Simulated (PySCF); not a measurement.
# GaPH3Cl3 (SMILES [PH3+][Ga-]([Cl])([Cl])[Cl]) at CCSD(T)/cc-pVDZ

What is the energy change on altering one bond length of GaPH3Cl3 at CCSD(T)/cc-pVDZ? 

Program for the calculation: PySCF 2.14.0.

2 further runs of the same task are left out: 2 set aside as unsound or not needed.

**1. Starting point**

GaPH3Cl3: 8 atoms, total charge 0, spin state singlet. As SMILES, `[PH3+][Ga-]([Cl])([Cl])[Cl]`. The coordinates come from a PBE0-D4/def2-TZVP relaxation.

Bond lengths: P1–Ga2 2.487 Å, Ga2–Cl3 2.153 Å, Ga2–Cl4 2.153 Å, Ga2–Cl5 2.153 Å, P1–H6 1.407 Å, P1–H7 1.407 Å, P1–H8 1.407 Å. Some angles: P1–Ga2–Cl3 100.2°, P1–Ga2–Cl4 100.2°, P1–Ga2–Cl5 100.2°, Cl3–Ga2–Cl4 117.0°, Cl3–Ga2–Cl5 116.9°, Cl4–Ga2–Cl5 116.9°, Ga2–P1–H6 117.3°, Ga2–P1–H7 117.1°, Ga2–P1–H8 117.1°, H6–P1–H7 100.8°.

**2. The energy at CCSD(T)/cc-pVDZ**

geometry.xyz reads:

```xyz
8

P     -1.022900    -0.126700     0.469800
Ga     1.222800     0.133700    -0.565700
Cl     2.062900    -1.803600    -0.144000
Cl     0.659500     0.530100    -2.605600
Cl     1.978300     1.794200     0.577800
H     -1.882300     0.986400     0.432900
H     -1.065100    -0.446800     1.839000
H     -1.861100    -1.124400    -0.060100
```

input.py reads:

```python
from pyscf import gto, scf, cc

mol = gto.M(
    atom='geometry.xyz',
    spin=0,
    basis='cc-pvdz',
    max_memory=1860,
    charge=0,
    verbose=4,
)

mf = scf.RHF(mol)
mf.conv_tol = 1e-10
mf.kernel()
if not mf.converged:
    mf = mf.newton().run(mf.mo_coeff, mf.mo_occ)

mycc = cc.CCSD(mf, frozen=29)
mycc.kernel()
e_t = mycc.ccsd_t()
e_final = mycc.e_tot + e_t
print('Final energy', e_final)
```

Command:

```
$ OMP_NUM_THREADS=1 python input.py
```

The log of the run:

```text
PySCF version 2.14.0

[INPUT] num. atoms = 8
[INPUT] num. electrons = 100
[INPUT] charge = 0
[INPUT] spin (= nelec alpha-beta = 2S) = 0
[INPUT] symmetry False subgroup None
[INPUT] Mole.unit = angstrom
[INPUT] Symbol           X                Y                Z      unit          X                Y                Z       unit  Magmom
[INPUT]  1 P     -1.022900000000  -0.126700000000   0.469800000000 AA   -1.933000852818  -0.239428299982   0.887793333321 Bohr   0.0
[INPUT]  2 Ga     1.222800000000   0.133700000000  -0.565700000000 AA    2.310757105118   0.252656382854  -1.069018068666 Bohr   0.0
[INPUT]  3 Cl     2.062900000000  -1.803600000000  -0.144000000000 AA    3.898316022365  -3.408310038266  -0.272120561937 Bohr   0.0
[INPUT]  4 Cl     0.659500000000   0.530100000000  -2.605600000000 AA    1.246274379151   1.001743818632  -4.923870390167 Bohr   0.0
[INPUT]  5 Cl     1.978300000000   1.794200000000   0.577800000000 AA    3.738445192227   3.390546612695   1.091883754774 Bohr   0.0
[INPUT]  6 H     -1.882300000000   0.986400000000   0.432900000000 AA   -3.557031484269   1.864025849271   0.818062439324 Bohr   0.0
[INPUT]  7 H     -1.065100000000  -0.446800000000   1.839000000000 AA   -2.012747295274  -0.844329632456   3.475206343075 Bohr   0.0
[INPUT]  8 H     -1.861100000000  -1.124400000000  -0.060100000000 AA   -3.516969290428  -2.124808054461  -0.113572540086 Bohr   0.0

nuclear repulsion = 777.473017595367
number of shells = 35
number of NR pGTOs = 262
number of NR cGTOs = 114
basis = cc-pvdz
ecp = {}

******** <class 'pyscf.scf.hf.RHF'> ********
method = RHF
initial guess = minao
damping factor = 0
level_shift factor = 0
DIIS = <class 'pyscf.scf.diis.CDIIS'>
diis_start_cycle = 1
diis_space = 8
diis_damp = 0
SCF conv_tol = 1e-10
SCF conv_tol_grad = None
SCF max_cycles = 50
direct_scf = True
direct_scf_tol = 1e-13
Set gradient conv threshold to 1e-05
Initial guess from minao.
init E= -3644.07492565372
  HOMO = -0.331628115264019  LUMO = 0.00909790765835705  gap/eV = 9.27163
cycle= 1 E= -3644.3087186195  delta_E= -0.234  |g|= 0.48  |ddm|= 2.07
  HOMO = -0.414652774925259  LUMO = 0.0479673818539265  gap/eV = 12.58854
cycle= 2 E= -3644.38718202944  delta_E= -0.0785  |g|= 0.214  |ddm|= 0.768
  HOMO = -0.428498823915084  LUMO = 0.0989029442859426  gap/eV = 14.35133
cycle= 3 E= -3644.40150169394  delta_E= -0.0143  |g|= 0.041  |ddm|= 0.222
  HOMO = -0.432335251054093  LUMO = 0.105367761612189  gap/eV = 14.63164
cycle= 4 E= -3644.40250685647  delta_E= -0.00101  |g|= 0.00908  |ddm|= 0.0779
  HOMO = -0.431782734256467  LUMO = 0.105466826593637  gap/eV = 14.61931
cycle= 5 E= -3644.40255438024  delta_E= -4.75e-05  |g|= 0.00214  |ddm|= 0.0157
  HOMO = -0.432085046225655  LUMO = 0.105353279867297  gap/eV = 14.62444
cycle= 6 E= -3644.40255752492  delta_E= -3.14e-06  |g|= 0.000471  |ddm|= 0.00493
  HOMO = -0.432089203839003  LUMO = 0.10538127886852  gap/eV = 14.62532
cycle= 7 E= -3644.40255771028  delta_E= -1.85e-07  |g|= 0.000121  |ddm|= 0.00125
  HOMO = -0.432091044256067  LUMO = 0.105396059797542  gap/eV = 14.62577
cycle= 8 E= -3644.40255772328  delta_E= -1.3e-08  |g|= 2.88e-05  |ddm|= 0.000317
  HOMO = -0.432087011025637  LUMO = 0.105398931946733  gap/eV = 14.62574
cycle= 9 E= -3644.402557724  delta_E= -7.23e-10  |g|= 7.39e-06  |ddm|= 7.47e-05
  HOMO = -0.4320868766617  LUMO = 0.105399626321907  gap/eV = 14.62575
cycle= 10 E= -3644.40255772406  delta_E= -6.09e-11  |g|= 1.6e-06  |ddm|= 2.22e-05
  HOMO = -0.432087005202406  LUMO = 0.105399413518048  gap/eV = 14.62575
Extra cycle  E= -3644.40255772407  delta_E= -1.09e-11  |g|= 6.31e-07  |ddm|= 3.02e-06
converged SCF energy = -3644.40255772407

******** <class 'pyscf.cc.ccsd.CCSD'> ********
CC2 = 0
CCSD nocc = 21, nmo = 85
frozen orbitals 29
max_cycle = 50
direct = 0
conv_tol = 1e-07
conv_tol_normt = 1e-05
diis_space = 6
diis_start_cycle = 0
diis_start_energy_diff = 1e+09
Init t2, MP2 energy = -3645.01373627436  E_corr(MP2) -0.611178550291545
Init E_corr(CCSD) = -0.611178550291787
cycle = 1  E_corr(CCSD) = -0.655030190313043  dE = -0.04385164  norm(t1,t2) = 0.0621555
cycle = 2  E_corr(CCSD) = -0.667753303910868  dE = -0.0127231136  norm(t1,t2) = 0.0184421
cycle = 3  E_corr(CCSD) = -0.670999965215734  dE = -0.0032466613  norm(t1,t2) = 0.00846225
cycle = 4  E_corr(CCSD) = -0.672344554354656  dE = -0.00134458914  norm(t1,t2) = 0.00256923
cycle = 5  E_corr(CCSD) = -0.672208015637947  dE = 0.000136538717  norm(t1,t2) = 0.000750522
cycle = 6  E_corr(CCSD) = -0.672175496740384  dE = 3.25188976e-05  norm(t1,t2) = 0.000228163
cycle = 7  E_corr(CCSD) = -0.672180894246485  dE = -5.3975061e-06  norm(t1,t2) = 7.72014e-05
cycle = 8  E_corr(CCSD) = -0.672182729690914  dE = -1.83544443e-06  norm(t1,t2) = 2.45802e-05
cycle = 9  E_corr(CCSD) = -0.672182528019859  dE = 2.01671055e-07  norm(t1,t2) = 9.45964e-06
cycle = 10  E_corr(CCSD) = -0.672182769053363  dE = -2.41033504e-07  norm(t1,t2) = 3.60444e-06
cycle = 11  E_corr(CCSD) = -0.672182721256359  dE = 4.77970039e-08  norm(t1,t2) = 9.97615e-07
CCSD converged
E(CCSD) = -3645.074740445328  E_corr = -0.6721827212563591
CCSD(T) correction = -0.0162371777285955
Final energy -3645.090977623057
```

Wall time 57 s (1 thread of Intel Xeon Platinum 8375C at 2.90GHz (Ice Lake), shared host); peak memory 0.73 GiB.

**3. The distorted shape, same level**

input.py reads:

```python
from pyscf import gto, scf, cc

mol = gto.Mole()
mol.atom = '''
P       -0.765058      -0.460659       0.480871
Ga       1.480642      -0.200259      -0.554629
Cl       2.320742      -2.137559      -0.132929
Cl       0.917342       0.196141      -2.594529
Cl       2.236142       1.460241       0.588871
H       -1.882300       0.986400       0.432900
H       -0.807258      -0.780759       1.850071
H       -1.603258      -1.458359      -0.049029
'''
mol.max_memory = 1860
mol.charge = 0
mol.verbose = 3
mol.basis = 'cc-pvdz'
mol.build()

mf = scf.RHF(mol)
mf.conv_tol = 1e-10
mf.kernel()
if not mf.converged:
    mf = mf.newton().run(mf.mo_coeff, mf.mo_occ)

mycc = cc.CCSD(mf, frozen=29)
mycc.kernel()
e_t = mycc.ccsd_t()
e_final = mycc.e_tot + e_t
print('Final energy', e_final)
```

Command:

```
$ OMP_NUM_THREADS=1 python input.py
```

The log of the run:

```text
converged SCF energy = -3644.35695892502
E(CCSD) = -3645.035379985196  E_corr = -0.6784210601749989
CCSD(T) correction = -0.0171613115080404
Final energy -3645.0525412967036
```

It took 54 s on 1 thread of Intel Xeon Platinum 8375C at 2.90GHz (Ice Lake), shared host; peak memory 0.73 GiB.

**4. Results**

At CCSD(T)/cc-pVDZ, 29 core orbitals frozen:

| quantity | value |
| --- | --- |
| first shape: total energy | -3645.09098 Eh |
| first shape: dipole moment (Hartree–Fock density) | 6.51 D |
| first shape: HOMO energy (Hartree–Fock orbitals) | -11.76 eV |
| first shape: LUMO energy (Hartree–Fock orbitals) | 2.87 eV |
| first shape: HOMO–LUMO gap (Hartree–Fock orbitals) | 14.63 eV |
| first shape: correlation energy (29 core orbitals frozen) | -688.4 mEh |
| first shape: (T) correction | -16.24 mEh |
| first shape: T1 diagnostic | 0.009 |
| distorted shape: total energy | -3645.05254 Eh |
| distorted shape: dipole moment (Hartree–Fock density) | 6.38 D |
| distorted shape: HOMO energy (Hartree–Fock orbitals) | -11.76 eV |
| distorted shape: LUMO energy (Hartree–Fock orbitals) | 0.85 eV |
| distorted shape: HOMO–LUMO gap (Hartree–Fock orbitals) | 12.60 eV |
| distorted shape: correlation energy (29 core orbitals frozen) | -695.6 mEh |
| distorted shape: (T) correction | -17.16 mEh |
| distorted shape: T1 diagnostic | 0.010 |
| energy change with the P1–H6 bond stretched from 1.407 to 1.829 Å | 1.046 eV |

**Reading.** With the P1–H6 bond stretched from 1.407 to 1.829 Å the energy rises by 1.05 eV (101 kJ/mol). The first shape isn't relaxed at this level, so the change isn't measured from a minimum. Mulliken charges (first shape) of the mean-field density run from -0.37 on Cl3 to +0.81 on Ga2; they depend strongly on the basis. The triples (first shape) make up 2.4 % of the correlation energy. Mulliken charges (distorted shape) of the mean-field density run from -0.37 on Cl5 to +0.82 on Ga2. The triples (distorted shape) make up 2.5 % of the correlation energy.
